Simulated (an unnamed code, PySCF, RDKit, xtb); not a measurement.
# Which structure has the formula CHBClLi?

Task: start from the formula CHBClLi, draw up candidate structures, narrow them down in stages, and characterise the one that lies lowest at 298.15 K.

The funnel: GFN2-xTB relaxations, single points with a density functional, relaxations at r2SCAN-D4/def2-SVP, harmonic vibrations, and a last energy at a higher level. All values are calculated.

7 further runs of the same task are left out: 7 set aside as unsound or not needed.

### Step 1. Candidates

A program enumerates the bonding patterns with one Lewis structure each (two rings at most, one unusual centre or charged pair), with their diastereomers. O–O, O–halogen and N–halogen bonds and N–N–N chains are not drawn. That gives 16 candidates.

c035 [Li][C@H]([B])Cl (triplet); c046 Cl[C@@H]1[Li-][B+]1; c077 [Li]/[C+]=[BH-]\Cl; c269 [Li][B-](=[CH+])Cl; c360 [Li][C@H]([B])Cl; c401 [Li]/[CH]=B/Cl; c436 [Li]/[B]=C/Cl; c454 [Li]/[CH]=B\Cl; c506 [Li][C](=B)Cl; c635 [Li]/[BH-]=[C+]/Cl; c663 Cl[C+]1[Li-][BH]1; c763 Cl[B]1[Li-][CH+]1; c790 [Li]/[C+]=[BH-]/Cl; c795 [Li]/[BH-]=[C+]\Cl; c834 B=[C+][Li-][Cl]; c999 [Li]/[B]=C\Cl.

Candidates are built by distance geometry, with a force field where one applies, in up to four conformers (letters a to d). 10 starts with atoms placed at random are added, to find patterns that the rules miss.

### Step 2. First filter: tight binding

All 26 starts are relaxed the same way. One of them, c401a (enumerated, embedded by distance geometry and UFF), in full:

The input, start.xyz:

```xyz
5
c401a
C     -1.076163    -1.698826     0.283465
B     -0.149794    -2.818726     0.793464
Cl     0.483399    -3.248614     1.090487
Li    -2.368138    -3.196949    -0.159329
H     -1.366506    -0.685983     0.110691
```

Run with:

```bash
$ xtb start.xyz --gfn 2 --opt
```

What it wrote, cut to the lines that bear on the results:

```text
* xtb version 6.7.1
[...]
          :  # basis functions                  23          :
[...]
          :  # electrons                        16          :
[...]
          :  Hamiltonian                  GFN2-xTB          :
[...]
          :  net charge                          0          :
          :  unpaired electrons                  0          :
[...]
   *** convergence criteria satisfied after 17 iterations ***
[...]
   *** GEOMETRY OPTIMIZATION CONVERGED AFTER 28 ITERATIONS ***
[...]
   *** convergence criteria satisfied after 3 iterations ***
[...]
         ::                     SUMMARY                     ::
         :::::::::::::::::::::::::::::::::::::::::::::::::::::
         :: total energy              -8.654374802004 Eh    ::
         :: gradient norm              0.002555195094 Eh/a0 ::
         :: HOMO-LUMO gap              2.408226304286 eV    ::
         ::.................................................::
         :: SCC energy                -8.749875559794 Eh    ::
         :: -> isotropic ES            0.062940181337 Eh    ::
         :: -> anisotropic ES          0.004737369386 Eh    ::
         :: -> anisotropic XC         -0.002839493934 Eh    ::
         :: -> dispersion             -0.002080450685 Eh    ::
         :: repulsion energy           0.095500757791 Eh    ::
         :: add. restraining           0.000000000000 Eh    ::
         :: total charge              -0.000000000000 e     ::
         :::::::::::::::::::::::::::::::::::::::::::::::::::::
[...]
         8        2.0000           -0.3128847              -8.5140 (HOMO)
         9                         -0.2243840              -6.1058 (LUMO)
[...]
     #   Z          covCN         q      C6AA      α(0)
     1   6 C        2.598    -0.370    38.716    10.175
     2   5 B        2.549     0.190    19.586     7.600
     3  17 Cl       1.343    -0.330   109.809    16.032
     4   3 Li       2.101     0.482    34.528    17.772
     5   1 H        0.927     0.027     2.623     2.533
[...]
     #   Z sym  total        # sym  WBO       # sym  WBO       # sym  WBO
 ---------------------------------------------------------------------------
     1   6 C    3.916 --     2 B    2.327     5 H    0.945     4 Li   0.541
                             3 Cl   0.103
     2   5 B    3.482 --     1 C    2.327     3 Cl   0.891     4 Li   0.247
     3  17 Cl   1.096 --     2 B    0.891     1 C    0.103
     4   3 Li   0.915 --     1 C    0.541     2 B    0.247
     5   1 H    0.999 --     1 C    0.945
 ---------------------------------------------------------------------------
[...]
molecular dipole:
                 x           y           z       tot (Debye)
 q only:       -1.474      -0.449      -0.448
   full:       -1.111      -1.208      -0.269       4.226
molecular quadrupole (traceless):
[...]
          | TOTAL ENERGY               -8.654374802004 Eh   |
          | GRADIENT NORM               0.002555195094 Eh/α |
          | HOMO-LUMO GAP               2.408226304286 eV   |
           -------------------------------------------------
[...]
```

### Step 3. What the search left

26 of the 26 relaxations converged; 19 ended on a minimum already found. 7 distinct structures remain:

```
label             start           SMILES after     spin  energy (kcal/mol)           note
c269a  drawn and random  [CH]1[Li]2[Cl][B]12 ‡  singlet                0.0  bonds changed
c834a             drawn    [BH][C]1[Li][Cl]1 ‡  singlet               16.9  bonds changed
c077a  drawn and random    [Li]1[C][BH][Cl]1 ‡  singlet               27.9  bonds changed
c360a  drawn and random    [Li]1[B][CH][Cl]1 ‡  singlet               31.6  bonds changed
 c136            random    [LiH]1[B][C][Cl]1 ‡  singlet               66.0               
c035a             drawn    [Cl][Li]1[B][CH]1 ‡  triplet               68.6  bonds changed
 c310            random    [ClH][Li]1[B][C]1 ‡  singlet              101.1
```

‡ marks the bonded skeleton alone, with all bonds drawn single: no Lewis structure was assigned that passes a check against the bond lengths.

GFN2-xTB has no spin polarisation, so it can't rank spin states and is rough for open shells.

### Step 4. Second filter: single points

A choice of the minima (the low ones first, few conformers of a pattern, up to a cap) and the lowest that fell apart get a single point at r2SCAN-D4/def2-SVP on the tight-binding geometry, and one at HF/STO-3G for comparison. The lowest singlets are also tried as triplets at the same geometry (label ending in t). The first, c269a:

The input, input.yaml:

```yaml
crystal:
  periodic: [false, false, false]
  atoms:
    - symbol: C
      position_ang: [-1.244428, -1.554910, 0.487307]
    - symbol: B
      position_ang: [-0.410954, -2.512528, 0.931818]
    - symbol: Cl
      position_ang: [0.346144, -4.060340, 0.917231]
    - symbol: Li
      position_ang: [-1.503065, -3.069412, -0.770790]
    - symbol: H
      position_ang: [-1.616265, -0.566061, 0.636477]
basis:
  gaussian: {orbitals: def2-SVP}
hamiltonian: {xc: r2scan, dispersion: d4}
scf: {lower_state_search: off}
```

Run with:

```bash
$ dft run input.yaml --threads 1 --pin off --max-ram 2610MiB --events-out events.jsonl --progress --plain --runs-dir runs
```

What it wrote, cut to the lines that bear on the results:

```text
Warning: RAYON_NUM_THREADS=1 ignored (pool sized by the plan → 1); use --threads N
Functional definition: r2SCAN
  name "r2SCAN"
[...]
701 factors; their error is unknown
[...]
mean field -14448.87224131 eV, -530.9862610706 hartree, gradient 6.1e-7 eV, S^2 0.000000; 0 other end points of the search recorded, 0 dependent functions left out
reference -14448.87225630 eV, -530.9862616218 hartree; 16, 16 occupied and 44, 44 virtual orbitals, 701 factors
Total energy: -14448.89199079 eV, -530.9869868509 hartree
Checks for a lower state left out: stability, starts, cluster_reference, orbital_swaps, neighbouring_geometries, increment
```

Run time: 2.6 s. Hardware: 1 thread of Intel Xeon at 2.50GHz (Skylake/Cascade Lake), shared host.

Relative energies in kcal/mol, each column from its lowest structure that stays in one piece:

```
 label                 SMILES     spin  GFN2-xTB  HF/STO-3G  r2SCAN-D4/def2-SVP
 c269a  [CH]1[Li]2[Cl][B]12 ‡  singlet       0.0        0.0                 0.0
 c834a    [BH][C]1[Li][Cl]1 ‡  singlet      16.9       28.8                36.6
 c077a    [Li]1[C][BH][Cl]1 ‡  singlet      27.9       20.1                45.1
 c360a    [Li]1[B][CH][Cl]1 ‡  singlet      31.6       43.4                59.8
c269at  [CH]1[Li]2[Cl][B]12 ‡  triplet         –          –                66.4
c077at    [Li]1[C][BH][Cl]1 ‡  triplet         –          –                81.5
c834at    [BH][C]1[Li][Cl]1 ‡  triplet         –          –               103.0
```

‡ marks the bonded skeleton alone, with all bonds drawn single: no Lewis structure was assigned that passes a check against the bond lengths.

### Step 5. Relaxing the best candidates

3 candidates are relaxed at r2SCAN-D4/def2-SVP (chosen among the lowest in one piece). The first, c269a:

The input, input.yaml:

```yaml
crystal:
  periodic: [false, false, false]
  atoms:
    - {symbol: C, position_ang: [-1.244428, -1.554910, 0.487307]}
    - {symbol: B, position_ang: [-0.410954, -2.512528, 0.931818]}
    - {symbol: Cl, position_ang: [0.346144, -4.060340, 0.917231]}
    - {symbol: Li, position_ang: [-1.503065, -3.069412, -0.770790]}
    - {symbol: H, position_ang: [-1.616265, -0.566061, 0.636477]}
basis:
  gaussian:
    orbitals: def2-SVP
hamiltonian:
  xc: r2scan
  dispersion: d4
scf:
  lower_state_search: "off"
relax:
  f_tol: 0.003
```

Run with:

```bash
$ dft run input.yaml --threads 1 --pin off --max-ram 2610MiB --events-out events.jsonl --progress --plain --runs-dir runs
```

What it wrote, cut to the lines that bear on the results:

```text
Warning: RAYON_NUM_THREADS=1 ignored (pool sized by the plan → 1); use --threads N
[...]
Functional definition: r2SCAN
  name "r2SCAN"
[...]
701 factors; their error is unknown
[...]
mean field -14448.87224129 eV, -530.9862610700 hartree, gradient 6.4e-6 eV, S^2 0.000000; 0 other end points of the search recorded, 0 dependent functions left out
[...]
reference -14448.87225629 eV, -530.9862616212 hartree; 16, 16 occupied and 44, 44 virtual orbitals, 701 factors
relax step   1: F+E_penalty+E_count = -14448.89197578 eV  Δ(F+E_penalty+E_count) = +0.000e0 eV  max|allowed force component| = 7.089e-1 eV/Å  Δτ_max = 0.0000 Å  (16 SCF iters, accepted)
[...]
relax step   4: F+E_penalty+E_count = -14448.95438212 eV  Δ(F+E_penalty+E_count) = -8.738e-3 eV  max|allowed force component| = 2.036e-1 eV/Å  Δτ_max = 0.0484 Å  (20 SCF iters, accepted)
[...]
relax step  11: F+E_penalty+E_count = -14448.97836132 eV  Δ(F+E_penalty+E_count) = -8.875e-6 eV  max|allowed force component| = 4.265e-3 eV/Å  Δτ_max = 0.0054 Å  (21 SCF iters, accepted)
[...]
relax step  12: F+E_penalty+E_count = -14448.97836262 eV  Δ(F+E_penalty+E_count) = -1.303e-6 eV  max|allowed force component| = 1.619e-3 eV/Å  Δτ_max = 0.0016 Å  (13 SCF iters, accepted)
Total energy: -14448.97838190 eV, -530.9901616654 hartree
Atom 0 at    -1.184394    -1.631884     0.513204 Å, force    -0.000989    -0.000046     0.001135 eV/Å
Atom 1 at    -0.372293    -2.625116     0.909899 Å, force    -0.000659    -0.001619     0.000517 eV/Å
Atom 2 at     0.555190    -4.070336     1.171590 Å, force     0.000672     0.000807    -0.000527 eV/Å
Atom 3 at    -1.789550    -2.788204    -0.953154 Å, force     0.000107    -0.000321    -0.000350 eV/Å
Atom 4 at    -1.637521    -0.647711     0.560504 Å, force     0.000869     0.001179    -0.000775 eV/Å
Dipole moment:    -0.631423    -0.434144    -1.052507 e Å
Checks for a lower state left out: stability, starts, cluster_reference, orbital_swaps, neighbouring_geometries, increment
```

Run time: 35 s. Hardware: 1 thread of Intel Xeon at 2.50GHz (Skylake/Cascade Lake), shared host.

Energy change by step (eV): 0.0000, -0.0324, -0.0537, -0.0624, -0.0834, -0.0787, -0.0820, -0.0851, -0.0863, -0.0864, -0.0864, -0.0864.

After the run. Bond lengths: C1–B2 1.343 Å, B2–Cl3 1.737 Å, C1–Li4 1.963 Å, C1–H5 1.085 Å. Angles: C1–B2–Cl3 169.3°, B2–C1–Li4 88.4°, B2–C1–H5 155.6°, Li4–C1–H5 116.0°.

### Step 6. Ranking at r2SCAN-D4/def2-SVP

```
label     spin  r2SCAN-D4/def2-SVP (kcal/mol)  r2SCAN-D4/def2-SVP, relaxed (kcal/mol)  time                                 note
c269a  singlet                            0.0                                     0.0  35 s    rearranged to [Cl][B]1[Li][CH]1 ‡
c834a  singlet                           36.6                                    32.6  44 s  rearranged to [BH]1[Li]2[Cl][C]12 ‡
c077a  singlet                           45.1                                    43.7  39 s
```

‡ marks the bonded skeleton alone, with all bonds drawn single: no Lewis structure was assigned that passes a check against the bond lengths.

c269a: Bond lengths: C1–B2 1.343 Å, B2–Cl3 1.737 Å, C1–Li4 1.963 Å, C1–H5 1.085 Å. Angles: C1–B2–Cl3 169.3°, B2–C1–Li4 88.4°, B2–C1–H5 155.6°, Li4–C1–H5 116.0°.

c834a: Bond lengths: C1–B2 1.332 Å, C1–Cl3 1.705 Å, C1–Li4 1.974 Å, B2–H5 1.188 Å. Angles: B2–C1–Cl3 170.5°, B2–C1–Li4 86.5°, Cl3–C1–Li4 84.1°, C1–B2–H5 177.5°.

c077a: Bond lengths: C1–B2 1.416 Å, B2–Cl3 2.013 Å, C1–Li4 1.919 Å, Cl3–Li4 2.546 Å, B2–H5 1.192 Å. Angles: C1–B2–Cl3 79.9°, B2–C1–Li4 136.6°, B2–Cl3–Li4 85.0°, C1–Li4–Cl3 58.5°, C1–B2–H5 160.7°, Cl3–B2–H5 119.4°.

### Step 7. Harmonic analysis of the finalists

The lowest few in one piece go on as finalists. Harmonic vibrations at r2SCAN-D4/def2-SVP test each finalist and give the zero-point energy and the thermal terms. The first, c269a:

The input, input.yaml:

```yaml
crystal:
  periodic: [false, false, false]
  atoms:
    - {symbol: C, position_ang: [-1.184394, -1.631884, 0.513204]}
    - {symbol: B, position_ang: [-0.372293, -2.625116, 0.909899]}
    - {symbol: Cl, position_ang: [0.555190, -4.070336, 1.171590]}
    - {symbol: Li, position_ang: [-1.789550, -2.788204, -0.953154]}
    - {symbol: H, position_ang: [-1.637521, -0.647711, 0.560504]}
basis:
  gaussian:
    orbitals: def2-SVP
scf:
  lower_state_search: off
hamiltonian:
  xc: {name: r2SCAN}
  dispersion: d4
phonons: {}
```

Run with:

```bash
$ dft run input.yaml --threads 1 --pin off --max-ram 2610MiB --events-out events.jsonl --progress --plain --runs-dir runs
```

What it wrote, cut to the lines that bear on the results:

```text
Warning: RAYON_NUM_THREADS=1 ignored (pool sized by the plan → 1); use --threads N
Functional definition: r2SCAN
  name "r2SCAN"
[...]
701 factors; their error is unknown
[...]
mean field -14448.95849980 eV, -530.9894310117 hartree, gradient 1.1e-6 eV, S^2 0.000000; 0 other end points of the search recorded, 0 dependent functions left out
[...]
reference -14448.95851908 eV, -530.9894317203 hartree; 16, 16 occupied and 44, 44 virtual orbitals, 701 factors
[...]
701 factors; their error is unknown
mean field -14448.95840354 eV, -530.9894274743 hartree, gradient 1.9e-6 eV, S^2 0.000000; 0 other end points of the search recorded, 0 dependent functions left out
[...]
reference -14448.95842289 eV, -530.9894281853 hartree; 16, 16 occupied and 44, 44 virtual orbitals, 701 factors
[...]
701 factors; their error is unknown
[...]
mean field -14448.95849875 eV, -530.9894309734 hartree, gradient 1.7e-6 eV, S^2 0.000000; 0 other end points of the search recorded, 0 dependent functions left out
[...]
reference -14448.95851807 eV, -530.9894316833 hartree; 16, 16 occupied and 44, 44 virtual orbitals, 701 factors
Total energy: -14448.97838899 eV, -530.9901619261 hartree
Atom 0 at    -1.184394    -1.631884     0.513204 Å, force    -0.001066     0.000023     0.001082 eV/Å
Atom 1 at    -0.372293    -2.625116     0.909899 Å, force    -0.000728    -0.001505     0.000504 eV/Å
Atom 2 at     0.555190    -4.070336     1.171590 Å, force     0.000840     0.000567    -0.000468 eV/Å
Atom 3 at    -1.789550    -2.788204    -0.953154 Å, force     0.000104    -0.000279    -0.000328 eV/Å
Atom 4 at    -1.637521    -0.647711     0.560504 Å, force     0.000850     0.001195    -0.000790 eV/Å
Dipole moment:    -0.631423    -0.434144    -1.052506 e Å
Vibrations: 96.71 281.86 382.95 476.40 523.15 624.31 663.43 1763.23 3334.17 cm⁻¹, zero-point energy 0.505000 eV
Checks for a lower state left out: stability, starts, cluster_reference, orbital_swaps, neighbouring_geometries, increment
```

Run time: 2 min. Hardware: 1 thread of Intel Xeon at 2.50GHz (Skylake/Cascade Lake), shared host.

### Step 8. Thermal terms of the finalists

At 298.15 K and 1 atm, ideal gas, rigid rotor and harmonic oscillator:

```
label                 SMILES     spin  point group  lowest mode (cm⁻¹)  zero-point (kcal/mol)  G − E (kcal/mol)
c269a    [Cl][B]1[Li][CH]1 ‡  singlet           Cs                  97                   11.6              -5.8
c834a  [BH]1[Li]2[Cl][C]12 ‡  singlet           Cs                 180                   11.1              -6.0
c077a    [Li]1[C][BH][Cl]1 ‡  singlet           Cs                  69                   10.4              -7.3
```

‡ marks the bonded skeleton alone, with all bonds drawn single: no Lewis structure was assigned that passes a check against the bond lengths.

### Step 9. Last filter: a higher level

Each finalist gets a single point at CCSD(T)/def2-TZVPP.

c269a, CCSD(T)/def2-TZVPP:

Changes to input.yaml since step 7:

```diff
@@ -10,8 +10,5 @@
   gaussian:
-    orbitals: def2-SVP
-scf:
-  lower_state_search: off
-hamiltonian:
-  xc: {name: r2SCAN}
-  dispersion: d4
-phonons: {}
+    orbitals: def2-TZVPP
+correlation:
+  method: ccsd_t
+  frozen_orbitals: {H: 0, Cl: 5, B: 1, Li: 0, C: 1}
```

Run with:

```bash
$ dft run input.yaml --threads 1 --pin off --max-ram 2610MiB --events-out events.jsonl --progress --plain --runs-dir runs
```

What it wrote, cut to the lines that bear on the results:

```text
Warning: RAYON_NUM_THREADS=1 ignored (pool sized by the plan → 1); use --threads N
Functional definition: HF
  name "HF"
[...]
860 factors; integrals over basis functions are off by at most 8.9e-4 eV
[...]
mean field -14424.65093205 eV, -530.0961443734 hartree, gradient 3.2e-6 eV, S^2 0.000000; 0 other end points of the search recorded, 0 dependent functions left out
7 core orbitals not correlated: weight in the atoms' cores, before any rotation towards them, 1.000 or more for the frozen orbitals, at most 0.000 for the correlated occupied ones
reference -14424.65093205 eV, -530.0961443734 hartree; 9, 9 occupied and 121, 121 virtual orbitals, 860 factors
second order -13.38443050 eV of doubles, -0.00000000 eV of singles
cycle   1  -13.70183820 eV  change   -3.2e-1 eV  update   8.6e-2
[...]
cycle  10  -14.10775537 eV  change    1.7e-5 eV  update   1.3e-5
perturbative correction -0.70091580 eV, -0.0257581807 hartree
Total energy: -14439.45960323 eV, -530.6403530015 hartree
```

It took 35 s on 1 thread of Intel Xeon at 2.50GHz (Skylake/Cascade Lake), shared host; peak memory 0.74 GiB.

### Step 10. c834a at CCSD(T)/def2-TZVPP

The input, input.yaml:

```yaml
crystal:
  periodic: [false, false, false]
  atoms:
    - {symbol: C, position_ang: [-1.177101, -1.201520, -0.011882]}
    - {symbol: B, position_ang: [-1.277736, -2.387977, -0.609734]}
    - {symbol: Cl, position_ang: [-0.775221, 0.253743, 0.780390]}
    - {symbol: Li, position_ang: [0.743049, -1.606463, 0.197927]}
    - {symbol: H, position_ang: [-1.419002, -3.437300, -1.149557]}
basis:
  gaussian:
    orbitals: def2-TZVPP
magnetization:
  spin_polarized: false
correlation:
  method: ccsd_t
  frozen_orbitals: {H: 0, Cl: 5, B: 1, Li: 0, C: 1}
```

Run with:

```bash
$ dft run input.yaml --threads 1 --pin off --max-ram 2610MiB --events-out events.jsonl --progress --plain --runs-dir runs
```

What it wrote, cut to the lines that bear on the results:

```text
Warning: RAYON_NUM_THREADS=1 ignored (pool sized by the plan → 1); use --threads N
Functional definition: HF
  name "HF"
[...]
861 factors; integrals over basis functions are off by at most 7.5e-4 eV
[...]
mean field -14423.20305161 eV, -530.0429357486 hartree, gradient 4.7e-6 eV, S^2 0.000000; 0 other end points of the search recorded, 0 dependent functions left out
7 core orbitals not correlated: weight in the atoms' cores, before any rotation towards them, 1.000 or more for the frozen orbitals, at most 0.000 for the correlated occupied ones
reference -14423.20305161 eV, -530.0429357486 hartree; 9, 9 occupied and 121, 121 virtual orbitals, 861 factors
second order -13.51231070 eV of doubles, -0.00000000 eV of singles
cycle   1  -13.76451118 eV  change   -2.5e-1 eV  update   9.0e-2
[...]
cycle  10  -14.22440555 eV  change    1.9e-5 eV  update   1.2e-5
perturbative correction -0.71852363 eV, -0.0264052563 hartree
Total energy: -14438.14598079 eV, -530.5920782672 hartree
```

It took 36 s on 1 thread of Intel Xeon at 2.50GHz (Skylake/Cascade Lake), shared host; peak memory 0.74 GiB.

### Step 11. Free energies and the winner

Energies in kcal/mol from c269a; G adds the thermal terms to the CCSD(T)/def2-TZVPP energy.

```
label                 SMILES     spin  r2SCAN-D4/def2-SVP, relaxed  HF/def2-TZVPP  MP2/def2-TZVPP  CCSD(T)/def2-TZVPP     G  share at equilibrium     T1
c269a    [Cl][B]1[Li][CH]1 ‡  singlet                          0.0            0.0             0.0                 0.0   0.0               100.0 %  0.013
c834a  [BH]1[Li]2[Cl][C]12 ‡  singlet                         32.6           33.4            30.4                30.3  30.0               < 0.1 %  0.012
c077a    [Li]1[C][BH][Cl]1 ‡  singlet                         43.7           36.4            50.4                43.5  41.9               < 0.1 %  0.019
```

‡ marks the bonded skeleton alone, with all bonds drawn single: no Lewis structure was assigned that passes a check against the bond lengths.

Bond lengths: C1–B2 1.343 Å, B2–Cl3 1.737 Å, C1–Li4 1.963 Å, C1–H5 1.085 Å. Angles: C1–B2–Cl3 169.3°, B2–C1–Li4 88.4°, B2–C1–H5 155.6°, Li4–C1–H5 116.0°.

```xyz
5

C    -1.1844   -1.6319    0.5132
B    -0.3723   -2.6251    0.9099
Cl    0.5552   -4.0703    1.1716
Li   -1.7895   -2.7882   -0.9532
H    -1.6375   -0.6477    0.5605
```

‡ marks the bonded skeleton alone, with all bonds drawn single: no Lewis structure was assigned that passes a check against the bond lengths.

(Continued in part 2 of 2.)
